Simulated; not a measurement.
# ScCu2Si2: the cost of one run

Program: an electronic-structure code. Level of theory: DFT PBE, scalar-relativistic, plane waves, PAW. These are calculated values, not measurements.

## 1. The structure to begin with

Symmetry: I4/mmm, No. 139, tetragonal system. Conventional cell: a = 3.803 Å, b = 3.803 Å, c = 10.021 Å, α = 90.00°, β = 90.00°, γ = 90.00°. Sc (site symmetry 4/mmm) is surrounded by 8 Si at 2.92 Å and 8 Cu at 3.15 Å. Si (site symmetry 4mm) has 1 Si at 2.28 Å and 4 Cu at 2.34 Å and 4 Sc at 2.92 Å as nearest neighbours. Around Cu (site symmetry -4m2) lie 4 Si at 2.34 Å and 4 Cu at 2.69 Å.

As a file:

```xyz
5
Lattice="0.0000 -3.8030 0.0000 3.8030 0.0000 0.0000 -1.9015 1.9015 5.0103" Properties=species:S:1:pos:R:3 pbc="T T T"
Sc    0.0000    0.0000    0.0000
Si    1.9015   -1.9015    1.1377
Si    0.0000    0.0000    3.8726
Cu    1.9015    0.0000    2.5051
Cu    0.0000   -1.9015    2.5051
```

The structure comes from the Materials Project (structure only).

## 2. The base run

input.yaml

```yaml
crystal:
  lattice:
    - [0.0, -3.8030210034, 0.0]
    - [3.8030210034, 0.0, 0.0]
    - [-1.9015105017, 1.9015105017, 5.0102936777]
  atoms:
    - { symbol: Sc, position: [0.0, 0.0, 0.0] }
    - { symbol: Si, position: [0.61353431, 0.61353431, 0.22706862] }
    - { symbol: Si, position: [0.38646569, 0.38646569, 0.77293138] }
    - { symbol: Cu, position: [0.25, 0.75, 0.5] }
    - { symbol: Cu, position: [0.75, 0.25, 0.5] }
basis:
  ecutwfc: 420
  fft_grid_basis: typed
kpoints:
  mp_grid: { grid: [10, 10, 10] }
hamiltonian:
  xc: pbe
  pseudopotentials: { kind: paw }
scf:
  occupations: { method: gaussian, width: 0.05 }
output:
  forces: true
  stress: true
  eigenvalues: true
  bader: true
  write_density: true
  volumetric_format: npy
  elf: true
```

Run with:

```
> dft run input.yaml --threads 2 --pin off --max-ram 4096MiB --backend cpu --events-out ev --progress --plain --runs-dir out
```

**Question.** How long does this run take on 2 threads of Arm Neoverse N1, shared host, and how much memory does it need?

About 49 s, with a peak of 0.49 GiB.
